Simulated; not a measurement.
# CHGaN (quartet): inputs that go wrong at a displaced geometry (v1)

1 input is run for CHGaN (quartet) as typed; the log has to tell whether the result can be used and what must change.

Program: an electronic-structure code, Gaussian basis. Level of theory: the settings change from run to run. These are calculated values, not measurements.

31 further runs of the same task are left out: 5 for a known fault of the program, 18 that didn't finish, 8 set aside as unsound or not needed. Runs told in other sessions of the task aren't counted.

## Step 1: The geometry

The geometry is a PBE0/def2-TZVP stationary point (not a proven minimum) with its atoms shifted at random (size 0.040 Å). No spin-orbit coupling is included. The filled d shell of Ga may be among the frozen orbitals whatever the setting's name suggests.

4 atoms, charge 0, spin multiplicity 4.

Atoms are counted from 1 here; the program's logs count them from 0.

Bond lengths: C1–N2 1.214 Å, C1–H4 1.058 Å, N2–Ga3 1.824 Å. Angles: N2–C1–H4 137.5°, C1–N2–Ga3 174.6°.

## Step 2: Input 1

Contents of in.yaml:

```yaml
crystal:
  periodic: [false, false, false]
  atoms:
    - {symbol: C, position_ang: [0.002324, -0.232601, 0.845534]}
    - {symbol: N, position_ang: [0.001548, -0.097565, -0.361344]}
    - {symbol: Ga, position_ang: [0.049470, -0.059183, -2.184371]}
    - {symbol: H, position_ang: [-0.053342, 0.389349, 1.700181]}
basis:
  gaussian: {orbitals: def2-SVP}
correlation: {method: fic_mrcisd_q, electrons: outside_noble_gas, active_space: {window: {electrons: 5, orbitals: 5}}}
magnetization: {spin_polarized: true, initial_magnetization: 3}
```

Started as:

```sh
$ dft run in.yaml --threads 1 --pin off --events-out ev --progress --plain --max-ram 2393MiB
```

Standard output:

```text
Error: invalid value for `correlation.active_space`: it starts from restricted Hartree–Fock orbitals; set hamiltonian.xc: hf without magnetization.spin_polarized
```

Run time: 0.03 s. Hardware: 1 thread of AMD EPYC 7B13, shared host.

Diagnosis: The run was refused. An active space is asked on unrestricted orbitals. Cure: drop spin_polarized: true.

## Step 3: How the runs ended

```tsv
input	level	ended	cause	time
1	MRCISD+Q(5,5)/def2-SVP	refused	an active space is asked on unrestricted orbitals	0.03 s
```

1 refused.
